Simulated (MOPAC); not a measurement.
**C3H8BN (SMILES BN(C)C=C): MNDOD**

Wanted: a geometry optimisation of C3H8BN. 

The calculation is run with MOPAC 23.2.5.

6 further runs of the same task are left out: 1 that didn't finish, 5 set aside as unsound or not needed.

### Step 1. The molecule

C3H8BN has 13 atoms, charge 0, and is taken as a singlet. As SMILES, `BN(C)C=C`. All atoms were displaced at random from a relaxed shape. The run starts from this shape.

Bond lengths: B1–N2 1.422 Å, N2–C3 1.449 Å, N2–C4 1.391 Å, C4–C5 1.345 Å, B1–H6 1.177 Å, B1–H7 1.194 Å, C3–H8 1.096 Å, C3–H9 1.080 Å, C3–H10 1.072 Å, C4–H11 1.072 Å, C5–H12 1.079 Å, C5–H13 1.049 Å. Some angles: B1–N2–C3 121.7°, B1–N2–C4 119.5°, C3–N2–C4 118.8°, N2–C4–C5 124.6°, N2–B1–H6 118.5°, N2–B1–H7 118.5°, N2–C3–H8 109.0°, N2–C3–H9 110.8°, N2–C3–H10 109.6°, N2–C4–H11 113.8°.

### Step 2. A geometry optimisation at MNDOD

calc.mop

```
MNDOD MULLIK DISP GRADIENTS GNORM=0.01 CYCLES=300 AUX(PRECISION=6) THREADS=1
C3H8BN

B     -0.163256     0.377181    -1.857322
N      0.047429     0.121323    -0.474374
C      1.303502     0.435578     0.175749
C     -0.979602    -0.431880     0.283174
C     -0.893843    -0.713839     1.595373
H     -1.204905     0.095424    -2.328561
H      0.731277     0.849565    -2.492096
H      1.727839    -0.483050     0.596934
H      1.151221     1.134171     0.985262
H      1.983979     0.852823    -0.540034
H     -1.878097    -0.613576    -0.273055
H     -0.018612    -0.519372     2.196378
H     -1.726944    -1.122572     2.085440
```

Run with:

```console
$ mopac calc.mop
```

calc.out:

```text
MOPAC v23.2.5
MNDOD CALCULATION RESULTS
[...]
 *  GNORM      - EXIT WHEN GRADIENT NORM DROPS BELOW 0.010
[...]
           Empirical Formula: C3 H8 N B  =    13 atoms
      MOLECULAR POINT GROUP   :   Cs
[...]
 CYCLE:     1 TIME:   0.000 TIME LEFT:  2.00D  GRAD.:   106.043 HEAT:  10.84641
[...]
 CYCLE:   226 TIME:   0.000 TIME LEFT:  2.00D  GRAD.:     0.021 HEAT:  3.535508
[...]
     SCF FIELD WAS ACHIEVED
[...]
                              SUM =          3.53551 KCAL/MOL = FINAL HEAT OF FORMATION
          TOTAL ENERGY            =       -774.57084 EV
          ELECTRONIC ENERGY       =      -2825.39639 EV
          CORE-CORE REPULSION     =       2050.82554 EV
          COSMO AREA              =        126.63 SQUARE ANGSTROMS
          COSMO VOLUME            =        114.50 CUBIC ANGSTROMS
          GRADIENT NORM           =          0.02147          =       0.00596 PER ATOM
          IONIZATION POTENTIAL    =         10.157991 EV
          HOMO LUMO ENERGIES (EV) =        -10.158  0.877
          NO. OF FILLED LEVELS    =         14
          MOLECULAR WEIGHT        =         68.9129         POINT GROUP:  C1
[...]
              NET ATOMIC CHARGES AND DIPOLE CONTRIBUTIONS
  ATOM NO.   TYPE          CHARGE      No. of ELECS.   s-Pop       p-Pop
    1          B           0.050921        2.9491     1.19788     1.75120
    2          N          -0.293270        5.2933     1.45447     3.83880
    3          C           0.199256        3.8007     1.21937     2.58138
    4          C           0.035129        3.9649     1.21271     2.75216
    5          C          -0.070457        4.0705     1.23131     2.83915
    6          H          -0.033967        1.0340     1.03397
    7          H          -0.035742        1.0357     1.03574
    8          H          -0.010392        1.0104     1.01039
    9          H          -0.011575        1.0116     1.01158
   10          H           0.009489        0.9905     0.99051
   11          H           0.058983        0.9410     0.94102
   12          H           0.054165        0.9458     0.94584
[...]
 DIPOLE           X         Y         Z       TOTAL
 POINT-CHG.     0.320     0.324     1.517     1.584
 HYBRID        -0.012     0.095     0.267     0.284
 SUM            0.308     0.419     1.785     1.859
[...]
 * JOB ENDED NORMALLY *
[...]
```

It took 0.26 s on 1 thread of Intel Xeon 6975P-C (Granite Rapids), shared host.

The path in brief:

| step | energy from the first frame kept (eV) | largest force (eV/Å) |
| --- | --- | --- |
| 0 | 0.0000 | 2.3822 |
| 10 | -0.2523 | 0.2473 |
| 20 | -0.2657 | 0.0658 |
| 30 | -0.2660 | 0.0024 |
| 40 | -0.2661 | 0.0012 |
| 50 | -0.2661 | 0.0016 |
| 60 | -0.2661 | 0.0090 |
| 70 | -0.2665 | 0.0192 |
| 80 | -0.2666 | 0.0035 |
| 90 | -0.2668 | 0.0048 |
| 100 | -0.2689 | 0.0197 |
| 110 | -0.2691 | 0.0074 |
| 120 | -0.2700 | 0.0092 |
| 130 | -0.2726 | 0.0115 |
| 140 | -0.2849 | 0.0598 |
| 150 | -0.2964 | 0.1270 |
| 160 | -0.3066 | 0.0664 |
| 170 | -0.3096 | 0.0770 |
| 180 | -0.3132 | 0.0823 |
| 190 | -0.3163 | 0.0312 |
| 200 | -0.3169 | 0.0165 |
| 210 | -0.3170 | 0.0018 |
| 220 | -0.3170 | 0.0021 |
| 225 | -0.3170 | 0.0005 |

After the run. Bond lengths: B1–N2 1.400 Å, N2–C3 1.469 Å, N2–C4 1.438 Å, C4–C5 1.343 Å, B1–H6 1.166 Å, B1–H7 1.166 Å, C3–H8 1.115 Å, C3–H9 1.115 Å, C3–H10 1.112 Å, C4–H11 1.098 Å, C5–H12 1.088 Å, C5–H13 1.089 Å. Some angles: B1–N2–C3 123.5°, B1–N2–C4 121.2°, C3–N2–C4 115.2°, N2–C4–C5 124.1°, N2–B1–H6 120.2°, N2–B1–H7 120.4°, N2–C3–H8 110.8°, N2–C3–H9 111.0°, N2–C3–H10 111.1°, N2–C4–H11 114.2°.

### Step 3. Summary of results

At MNDOD:

| quantity | value |
| --- | --- |
| total energy at the end | -28.46495 Eh |
| dipole moment | 1.86 D |
| HOMO energy | -10.16 eV |
| LUMO energy | 0.88 eV |
| HOMO–LUMO gap | 11.04 eV |
| heat of formation | 3.5 kcal/mol |

In words: At the final geometry: Bond lengths: B1–N2 1.400 Å, N2–C3 1.469 Å, N2–C4 1.438 Å, C4–C5 1.343 Å, B1–H6 1.166 Å, B1–H7 1.166 Å, C3–H8 1.115 Å, C3–H9 1.115 Å, C3–H10 1.112 Å, C4–H11 1.098 Å, C5–H12 1.088 Å, C5–H13 1.089 Å. Some angles: B1–N2–C3 123.5°, B1–N2–C4 121.2°, C3–N2–C4 115.2°, N2–C4–C5 124.1°, N2–B1–H6 120.2°, N2–B1–H7 120.4°, N2–C3–H8 110.8°, N2–C3–H9 111.0°, N2–C3–H10 111.1°, N2–C4–H11 114.2°. The optimisation took 225 steps and changed the energy by -0.317 eV. Mulliken charges run from -0.45 on N2 to +0.14 on C3.
